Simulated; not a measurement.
**C2H4Zn: rigid torsion scan from a Python script**

All numbers are computed with an electronic-structure code through its Python package. Level of theory: CAM-B3LYP/def2-SVP.

### Step 1. Starting point

Bond lengths: C1–C2 1.460 Å, C2–Zn3 1.971 Å, C1–H4 1.051 Å, C1–H5 1.129 Å, C2–H6 1.110 Å, C2–H7 1.131 Å. Angles: C1–C2–Zn3 91.4°, C1–C2–H6 110.5°, C1–C2–H7 111.6°, Zn3–C2–H6 86.3°, Zn3–C2–H7 145.2°, H6–C2–H7 107.9°, C2–C1–H4 111.1°, C2–C1–H5 113.2°, H4–C1–H5 109.6°.

The script holds or builds the structure itself.

### Step 2. Script

Contents of run_torsion.py:

```python
"""Rigid torsion scan of C2H4Zn."""

import dft as az
from ase import Atoms

BASIS_SET = "def2-SVP"
FUNCTIONAL = "CAM-B3LYP"
FMAX = 0.02

atoms = Atoms(["C", "C", "Zn", "H", "H", "H", "H"], positions=[
    [-0.6771, 0.3405, -0.4369],
    [0.6007, 0.1981, 0.254],
    [0.3441, -1.7482, 0.4309],
    [-1.3914, -0.3294, -0.0544],
    [-0.5949, 0.2085, -1.5555],
    [0.4553, 0.245, 1.3532],
    [1.3245, 1.0176, -0.0369],
])

# relax first, so that the scan starts from a minimum
first = az.Crystal.molecule_from_ase(atoms).calculation()
first = first.basis(gaussian=BASIS_SET).functional(FUNCTIONAL)
first = first.relax(force_tolerance=FMAX, max_steps=80)
atoms.positions = first.run().report["positions_ang"]

start = atoms.get_dihedral(2, 1, 0, 3)
energies = {}
for turn in range(0, 360, 30):
    turned = atoms.copy()
    turned.set_dihedral(2, 1, 0, 3, start + turn, indices=[0, 3, 4])
    setup = (
        az.Crystal.molecule_from_ase(turned).calculation()
        .basis(gaussian=BASIS_SET)
        .functional(FUNCTIONAL)
    )
    energies[round((start + turn) % 360)] = setup.run().report["free_energy_ev"]
floor = min(energies.values())
print("dihedral Zn2-C1-C0-H3 (deg)   E - E(min) (eV)")
for angle, e in sorted(energies.items()):
    print(f"{angle:8d} {(e - floor):14.3f}  " + "#" * int(30 * (e - floor) / max(max(energies.values()) - floor, 1e-9)))
```

### Step 3. The calls as engine input

The package turns the script's settings into the engine's input (first run):

```yaml
crystal:
  periodic: [false, false, false]
  atoms:
    - { symbol: C, position_ang: [-0.6771, 0.3405, -0.4369] }
    - { symbol: C, position_ang: [0.6007, 0.1981, 0.254] }
    - { symbol: Zn, position_ang: [0.3441, -1.7482, 0.4309] }
    - { symbol: H, position_ang: [-1.3914, -0.3294, -0.0544] }
    - { symbol: H, position_ang: [-0.5949, 0.2085, -1.5555] }
    - { symbol: H, position_ang: [0.4553, 0.245, 1.3532] }
    - { symbol: H, position_ang: [1.3245, 1.0176, -0.0369] }
basis:
  gaussian:
    orbitals: def2-SVP
hamiltonian:
  xc: cam_b3lyp
relax:
  f_tol: 0.02
  max_steps: 80
```

### Step 4. The run

Run with:

```console
$ python run_torsion.py
```

**Question.** How long does this script take on 1 thread of Arm Neoverse V2, shared host, and how much memory does it need?

About 85 s, with a peak of 0.28 GiB.
